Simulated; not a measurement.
# HfO2: the band gap up the ladder of functionals

An exercise on one series of results from a longer session: the logs are not shown, and one member is left open.

The runs shown are made with an electronic-structure code. PAW datasets, plane waves. The values are computed, spin-unpolarised, and not measurements.

### The structure to begin with

The cell was relaxed beforehand with r2SCAN.

It is tetragonal, P4_2/mnm (No. 136); a = 4.838 Å, c = 3.220 Å in the conventional setting, 12.56 Å³ an atom. Near Hf stand 6 O at 2.09 Å; near O stand 3 Hf at 2.09 Å.

Coordinates:

Space group P4_2/mnm (No. 136). a = 4.838 Å, b = 4.838 Å, c = 3.220 Å, α = 90.00°, β = 90.00°, γ = 90.00°
```json
{"atom": "Hf", "site": "2a", "symmetry": "m.mm", "x": "0.0000", "y": "0.0000", "z": "0.0000"}
{"atom": "O", "site": "4f", "symmetry": "m.2m", "x": "0.1950", "y": "0.8050", "z": "0.5000"}
```

The first run:

The input, input.yaml:

```yaml
crystal:
  lattice:
    - [4.8382984025, 0.0, 0.0]
    - [0.0, 4.8382984025, 0.0]
    - [0.0, 0.0, 3.2199930745]
  atoms:
    - { symbol: Hf, position: [0.0, 0.0, 0.0] }
    - { symbol: Hf, position: [0.5, 0.5, 0.5] }
    - { symbol: O, position: [0.1949543468, 0.8050456532, 0.5] }
    - { symbol: O, position: [0.3050456532, 0.3050456532, 0.0] }
    - { symbol: O, position: [0.6949543468, 0.6949543468, 0.0] }
    - { symbol: O, position: [0.8050456532, 0.1949543468, 0.5] }
kpoints:
  mp_grid: { grid: [6, 6, 8] }
  band_path:
    path:
      - [[0.0, 0.0, 0.0], [1.294678613672e-53, 0.5, 0.0], [0.5, 0.5, 0.0], [0.0, 0.0, 0.0], [0.0, 0.0, 0.5], [1.294678613672e-53, 0.5, 0.5], [0.5, 0.5, 0.5], [0.0, 0.0, 0.5]]
      - [[1.294678613672e-53, 0.5, 0.0], [1.294678613672e-53, 0.5, 0.5]]
      - [[0.5, 0.5, 0.0], [0.5, 0.5, 0.5]]
    npoints: 10
hamiltonian:
  xc: pbe
scf:
  occupations: { method: fermi_dirac, width: 0.02 }
  n_extra_bands: 5
output:
  forces: true
  stress: true
  eigenvalues: true
```

On the command line:

```console
$ dft run input.yaml --threads 4 --pin off --max-ram 5529MiB --backend cpu --events-out ev --progress --plain --runs-dir out
```

Steps of the session up to this table: PBE bands along the symmetry lines; r2SCAN at the same geometry; HSE06 at the same geometry; Single point with PBE+SOC; PBE0; Single point with LDA; DDH-PBE0; LC-ωPBE.

One table of the session follows, with a row left open; its other results are not shown here.

| level | gap (eV) |
| --- | --- |
| PBE | 3.98 |
| r2SCAN | ? |
| HSE06 | 5.63 |
| PBE+SOC | 3.97 |
| PBE0 | 6.40 |
| LDA | 3.77 |
| DDH-PBE0 | 6.03 |
| LC-ωPBE | 11.34 |

Q: Estimate the row for r2SCAN from the others.

**Answer.** gap (eV): 4.53. In the column «gap (eV)» it lies between PBE (3.98) and HSE06 (5.63).

Meshes: PBE 6×6×8, r2SCAN 6×6×8, HSE06 4×4×4, PBE+SOC 6×6×8, PBE0 4×4×4, LDA 6×6×8, DDH-PBE0 4×4×4, LC-ωPBE 4×4×4.

In words: The gap runs from 3.77 eV (LDA) to 11.34 eV (LC-ωPBE). Against HSE06, PBE is short by 1.65 eV, at 71 % of it, and r2SCAN 80 %. PBE0 lies 0.77 eV above HSE06, which differs from it by screening the long-range exchange.

To keep in mind: Warnings in the runs' records: stress scf threshold loose, stress exchange threshold loose.

Run times: 8 timed runs behind this (inputs of 6 atoms) took 3 to 74 s of wall time each (median 27 s), on 4 threads of Arm Neoverse V2. Of these: LDA single point, 3 s; PBE band structure, 4 s; r2SCAN single point, 5.9 s; LC-wPBE single point, 30 s; PBE0 single point, 54 s; HSE06 single point, 54 s. The times give a sense of scale, and aren't a controlled comparison. The hosts were shared with other jobs. The program was a development build.
